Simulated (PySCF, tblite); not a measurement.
# C2H6B2N radical: geometry, infrared bands and EPR parameters

Aim: predict the infrared bands and EPR parameters of C2H6B2N radical (`BN(B)[C]=C`).

The runs use tblite 0.8.0 and PySCF 2.14.0, with density-fitted response routines of our own; the level of theory stands in each step. All values are computed, except where a source is named. Atoms are numbered from 0 throughout.

### Step 1. The starting structure

11 atoms, charge 0, multiplicity 2; geometry from: force field or distance geometry start.

Bonds of the start (Å): B0–N1 1.51, N1–B2 1.54, N1–C3 1.44, C3–C4 1.34, B0–H5 1.18, B0–H6 1.19, B2–H7 1.18, B2–H8 1.18, C4–H9 1.08, C4–H10 1.08.

### Step 2. Geometry optimisation with GFN2-xTB

Job settings and geometry (Å):

```
{"job": {"kind": "relax", "xc": "GFN2-xTB", "basis": "xTB"}, "charge": 0, "multiplicity": 2}
B     -1.518300     1.155100     0.317100
N     -0.368500     0.211000     0.053400
B     -0.588200    -1.297100     0.286800
C      0.865500     0.794800    -0.411100
C      2.009700     0.121000    -0.552300
H     -1.400800     2.320000     0.145800
H     -2.572100     0.752900     0.686100
H     -1.638400    -1.680200     0.673400
H      0.230100    -2.099300     0.018800
H      2.877100     0.652400    -0.915200
H      2.109400    -0.928100    -0.328700
```

Command:

```bash
$ OMP_NUM_THREADS=1 python probes_run.py task.json out
```

One launch serves the whole session: the jobs run in the order shown.

Standard output:

```text
step      E/eV     max force
  0    -343.88492    3.483
  1    -344.16020    2.385
  2    -344.33011    1.335
  3    -344.38732    0.718
  4    -344.42384    0.486
  5    -344.44426    0.474
  6    -344.46686    0.533
  7    -344.48958    0.377
  8    -344.49740    0.264
  9    -344.50022    0.126
 10    -344.50225    0.143
 11    -344.50493    0.180
 12    -344.50863    0.205
 13    -344.51284    0.187
 14    -344.51712    0.170
 15    -344.52170    0.196
 16    -344.52671    0.235
 17    -344.53074    0.183
 18    -344.53299    0.151
 19    -344.53450    0.136
 20    -344.53618    0.126
 21    -344.53841    0.137
 22    -344.54109    0.143
 23    -344.54377    0.157
 24    -344.54653    0.168
 25    -344.54995    0.171
 26    -344.55406    0.182
 27    -344.55819    0.191
 28    -344.56203    0.181
 29    -344.56644    0.219
 30    -344.57387    0.382
 31    -344.57058    0.832
 32    -344.59950    0.579
 33    -344.62262    0.515
 34    -344.64439    0.807
 35    -344.66368    0.314
 36    -344.67489    0.242
 37    -344.68366    0.366
 38    -344.69149    0.246
 39    -344.69522    0.254
 40    -344.69879    0.136
 41    -344.70109    0.118
 42    -344.70567    0.147
 43    -344.70670    0.150
 44    -344.70894    0.192
 45    -344.71112    0.192
 46    -344.71462    0.184
 47    -344.71770    0.157
 48    -344.71980    0.084
 49    -344.72086    0.087
 50    -344.72150    0.107
 51    -344.72246    0.118
 52    -344.72325    0.071
 53    -344.72373    0.054
 54    -344.72401    0.057
 55    -344.72439    0.061
 56    -344.72486    0.068
 57    -344.72552    0.076
 58    -344.72627    0.067
 59    -344.72692    0.070
 60    -344.72744    0.045
 61    -344.72778    0.054
 62    -344.72805    0.058
 63    -344.72831    0.045
 64    -344.72848    0.026
 65    -344.72854    0.018
 66    -344.72856    0.016
 67    -344.72859    0.016
 68    -344.72864    0.018
 69    -344.72870    0.022
 70    -344.72874    0.017
 71    -344.72876    0.017
 72    -344.72880    0.021
 73    -344.72886    0.021
 74    -344.72893    0.021
 75    -344.72898    0.013
 76    -344.72899    0.007
```

The steps of the relaxation: (not every step is listed)

| step | energy from step 0 (eV) | largest force (eV/Å) |
| --- | --- | --- |
| 0 | 0.0000 | 3.4833 |
| 1 | -0.2753 | 2.3847 |
| 2 | -0.4452 | 1.3347 |
| 3 | -0.5024 | 0.7183 |
| 4 | -0.5389 | 0.4857 |
| 5 | -0.5593 | 0.4743 |
| 6 | -0.5819 | 0.5331 |
| 7 | -0.6047 | 0.3767 |
| 8 | -0.6125 | 0.2638 |
| 14 | -0.6322 | 0.1704 |
| 20 | -0.6513 | 0.1261 |
| 26 | -0.6691 | 0.1821 |
| 32 | -0.7146 | 0.5791 |
| 38 | -0.8066 | 0.2461 |
| 44 | -0.8240 | 0.1925 |
| 50 | -0.8366 | 0.1067 |
| 56 | -0.8399 | 0.0676 |
| 62 | -0.8431 | 0.0582 |
| 68 | -0.8437 | 0.0185 |
| 71 | -0.8438 | 0.0166 |
| 72 | -0.8439 | 0.0212 |
| 73 | -0.8439 | 0.0213 |
| 74 | -0.8440 | 0.0206 |
| 75 | -0.8441 | 0.0132 |
| 76 | -0.8441 | 0.0067 |

Close pairs (by a distance rule), those that changed most:

| bond | before (Å) | after (Å) | change (Å) |
| --- | --- | --- | --- |
| N1–B2 | 1.542 | 1.434 | -0.107 |
| N1–C3 | 1.442 | 1.338 | -0.104 |
| B0–N1 | 1.511 | 1.435 | -0.076 |
| C3–C4 | 1.335 | 1.293 | -0.042 |
| B0–H6 | 1.187 | 1.167 | -0.020 |
| B2–H7 | 1.183 | 1.166 | -0.017 |
| C4–H10 | 1.077 | 1.091 | +0.014 |
| B0–H5 | 1.183 | 1.171 | -0.012 |

The end geometry stands in the next job.

### Step 3. Infrared spectrum with GFN2-xTB

Job settings and geometry (Å):

```
{"job": {"kind": "ir", "xc": "GFN2-xTB", "basis": "xTB"}, "charge": 0, "multiplicity": 2}
B     -1.252002     1.055487     0.394809
N     -0.449160    -0.062363    -0.009951
B     -0.898099    -1.418529     0.120042
C      0.724461     0.170629    -0.607778
C      2.001022     0.339220    -0.491721
H     -0.843810     2.139191     0.220487
H     -2.288411     0.850636     0.889436
H     -1.932395    -1.618247     0.620580
H     -0.214346    -2.283198    -0.275234
H      2.630058     0.521195    -1.349444
H      2.528105     0.308649     0.462809
```

Standard output:

```text
mode    cm-1     km/mol
  1     122.8      0.14
  2     181.2      4.02
  3     195.1      1.68
  4     311.6      0.57
  5     353.2      0.32
  6     370.4      1.68
  7     468.3      3.43
  8     581.0      2.83
  9     817.7    259.16
 10     823.0      0.11
 11     832.5      6.58
 12     837.7     43.76
 13     882.9      2.24
 14     905.5     17.04
 15     968.0      3.13
 16    1144.4      0.95
 17    1154.8      5.33
 18    1226.0     50.90
 19    1272.3    235.39
 20    1390.4      0.10
 21    1854.2     94.67
 22    2632.9    236.83
 23    2636.3      3.57
 24    2684.7     11.86
 25    2694.5    237.43
 26    2876.6     37.54
 27    3060.2     13.94
```

The strongest bands and the atoms that carry them (share of the mass-weighted mode):

| cm⁻¹ | km/mol | atoms |
| --- | --- | --- |
| 818 | 259.2 | H8 18 %, H5 17 %, H7 17 %, H6 16 % |
| 838 | 43.8 | H9 49 %, H10 26 %, C4 20 % |
| 1226 | 50.9 | H5 18 %, H8 18 %, B0 14 %, B2 14 % |
| 1272 | 235.4 | N1 43 %, B2 21 %, B0 21 % |
| 1854 | 94.7 | C3 63 %, C4 32 % |
| 2633 | 236.8 | H5 40 %, H8 39 % |
| 2694 | 237.4 | H7 48 %, H6 31 % |
| 2877 | 37.5 | H10 93 % |

### Step 4. g tensor and hyperfine couplings: B3LYP/pcH-1

Same as in step 3 but for these lines:

```diff
@@ -1,2 +1,2 @@
-{"job": {"kind": "ir", "xc": "GFN2-xTB", "basis": "xTB"}, "charge": 0, "multiplicity": 2}
+{"job": {"kind": "epr", "basis": "pcH-1"}, "charge": 0, "multiplicity": 2}
 B     -1.252002     1.055487     0.394809
```

With the program's defaults for keys left out, this is: UKS B3LYP, pcH-1 on B C H N, non-relativistic, mean-field spin-orbit, GIAO.

Standard output:

```text
UKS, coarse grid
  cycle   1  E = -184.19955613  |g| = 2.36e-01
  cycle   2  E = -184.19437750  |g| = 2.68e-01
  cycle   3  E = -184.22701386  |g| = 7.50e-02
  cycle   4  E = -184.22974001  |g| = 3.07e-02
  cycle   5  E = -184.23024227  |g| = 9.36e-03
  cycle   6  E = -184.23030088  |g| = 3.77e-03
  cycle   7  E = -184.23031837  |g| = 1.87e-03
  cycle   8  E = -184.23032457  |g| = 8.97e-04
UKS, final grid
  cycle   1  E = -184.23032307  |g| = 8.86e-04
  cycle   2  E = -184.23032327  |g| = 1.22e-03
  cycle   3  E = -184.23032401  |g| = 2.73e-04
  cycle   4  E = -184.23032414  |g| = 2.31e-04
  cycle   5  E = -184.23032425  |g| = 9.36e-05
  cycle   6  E = -184.23032426  |g| = 1.65e-05
E = -184.23032426 Eh   <S^2> = 0.7586 (exact 0.7500)
g shifts (ppm)      1          2          3
  rmc          -143       -143       -143
  gc             32          5         13
  oz_so        -918        -32        450
  total       -1029       -171        319
hyperfine (MHz)  atom isotope    a_iso     a_fc   dipolar eigenvalues
    0   11B       9.04       9.04     -5.56     -2.35      7.91
    1   14N       5.98       5.98     -2.90     -1.36      4.26
    2   11B       9.03       9.03     -5.53     -2.32      7.85
    3   13C     253.81     253.81    -77.40    -56.11    133.51
    4   13C      13.70      13.70    -16.88      1.38     15.50
    5    1H      -5.12      -5.12     -2.99     -1.98      4.97
    6    1H      -6.66      -6.66     -3.64     -1.15      4.79
    7    1H      -6.62      -6.62     -3.63     -1.15      4.79
    8    1H      -5.10      -5.10     -3.00     -1.98      4.98
    9    1H      97.80      97.80     -6.06     -5.11     11.17
   10    1H     160.54     160.54     -4.20     -1.89      6.09
```

It took 21 s on 1 thread of Intel Xeon Platinum 8488C, shared host; peak memory 0.65 GiB.

Principal g values 2.00129, 2.00215, 2.00264; g(iso) = 2.00203, against 2.00232 for a free electron.

Mean a(iso) over the nuclei that a row names, and the largest dipolar term of the row (other rows stand at the frozen geometry):

| nuclei | isotope | a(iso) (MHz) | a(iso) (G, at g = 2.0023) | largest dipolar term (MHz) |
| --- | --- | --- | --- | --- |
| C3 | 13C | 253.8 | 90.6 | 133.5 |
| H10 | 1H | 160.5 | 57.3 | 6.1 |
| H9 | 1H | 97.8 | 34.9 | 11.2 |
| C4 | 13C | 13.7 | 4.9 | -16.9 |
| B0, B2 | 11B | 9.0 | 3.2 | 7.9 |
| N1 | 14N | 6.0 | 2.1 | 4.3 |
| H5, H6, H7, H8 | 1H | -5.9 | -2.1 | 5.0 |

Mulliken spin populations:

| atom | value (e) |
| --- | --- |
| B0 | 0.10 |
| N1 | -0.02 |
| B2 | 0.10 |
| C3 | 0.86 |
| C4 | -0.14 |
| H5 | 0.00 |
| H6 | -0.01 |
| H7 | -0.01 |
| H8 | 0.00 |
| H9 | 0.04 |
| H10 | 0.09 |

In first order the couplings over 0.8 MHz of 1H, 11B, 14N give 420 distinct lines over 124.2 G, if the averaged nuclei exchange fast; the same motion can average rows kept apart here too.

Orbitals, density, ELF and potential are computed afterwards from the orbital file.

ELF in a plane through or near 8 of the atoms.

Ten even steps from ' ' (0.00) to '@' (1.00):
```
                                                        
                                                        
                          ..--==::                      
                        --%%@@@@%%::                    
                        ##@@@@@@@@**..                  
                        ++@@@@@@@@**--++##**::          
              ::====::    ##@@@@====@@@@@@@@%%..        
            ..--++****--  ..----%%--@@@@@@@@@@::        
        ..==++****##%%##==--**%%++--@@@@@@@@==          
        --##%%##::::%%++++%%++++##--::::--..            
        --##%%##..--%%++++%%++==##--::::::..            
        ..==++****##%%##==--**%%++--%%@@@@@@==          
            ..--++****--  ..----%%--@@@@@@@@@@::        
              ::====::    ##@@@@++==@@@@@@@@%%..        
                        ++@@@@@@@@**--++##**::          
                        %%@@@@@@@@++..  ..              
                        ==@@@@@@%%::                    
                          ..--==::                      
                                                        
                                                        
```
The map spans 11.1 Å across and 9.7 Å up, centred on the molecule. Atoms in the plane (x, y in Å): B0 (1.1, 1.3), N1 (0.4, 0.0), B2 (1.1, -1.3), C4 (-2.1, 0.0), H5 (0.5, 2.2), H6 (2.3, 1.3), H7 (2.3, -1.3), H8 (0.5, -2.2).

log10 of the density (e/Å³) in the same plane.

Ten even steps from ' ' (-4.0) to '@' (1.6):
```
                                                        
                            ......                      
                      ....::::::::::....                
                    ....::--======--::::....            
                ....::::==++++**++====----::....        
          ....::::::::--==++**##**++++====--::..        
        ..::----==========++**####******++==--::..      
      ..::--====++++++++++++**##@@%%####**++--::..      
    ..::--==++****************####******++==--::..      
    ..::==++**##%%##########%%%%##**++++====--::..      
    ..::==++**##%%%%##########%%##**++++====--::..      
    ..::--==++****************####******++==--::..      
      ..::--====++++++++++++****@@%%####**++--::..      
        ..::----==========++**####******++==--::..      
          ....::::::::--==++**##**++++====--::..        
                ....::::==++++**++====----::....        
                    ..::::--====----::::....            
                      ....::::::::::....                
                            ......                      
                                                        
```
The map spans 11.1 Å across and 9.7 Å up, centred on the molecule. Atoms in the plane (x, y in Å): B0 (1.1, 1.3), N1 (0.4, 0.0), B2 (1.1, -1.3), C4 (-2.1, 0.0), H5 (0.5, 2.2), H6 (2.3, 1.3), H7 (2.3, -1.3), H8 (0.5, -2.2).

On the surface of density 0.002 e/bohr³ the electrostatic potential runs from -0.53 V near C4 to 1.25 V near B2.

The spin density lies nearest to C3 63 %; H10 7 %; C4 6 % (beta excess).

### Step 5. Results

```
                                                                  quantity                 value
                                 strongest single infrared mode (GFN2-xTB)  818 cm⁻¹, 259 km/mol
                                              zero-point energy (GFN2-xTB)         47.6 kcal/mol
                                                            g(iso) (B3LYP)               2.00203
                                                                      ⟨S²⟩    0.759 (exact 0.75)
                                        largest a(iso) (averaged by class)  13C on C3, 253.8 MHz
potential on the surface of density 0.002 e/bohr³, 1st and 99th percentile    -0.53 V and 1.25 V
```

What this shows: The optimisation took 76 steps and gained 0.844 eV; among the close pairs (by a distance rule), N1–B2 changed most, from 1.542 to 1.434 Å. No mode is imaginary among the 27: a minimum at this level. The strongest single mode, at 818 cm⁻¹, has its largest shares on H8, H5, H7 and H6 (the list is cut at 4 atoms). Unscaled tight-binding wavenumbers are off by several per cent, some by more. Its intensities can rank the bands wrongly. Most of the unpaired spin sits on C3 (0.86 e). The isotropic g lies 0.3 ppt below the free-electron value. The conformer search found further structures of the same energy, which may be mirror or relabelled copies of this one.
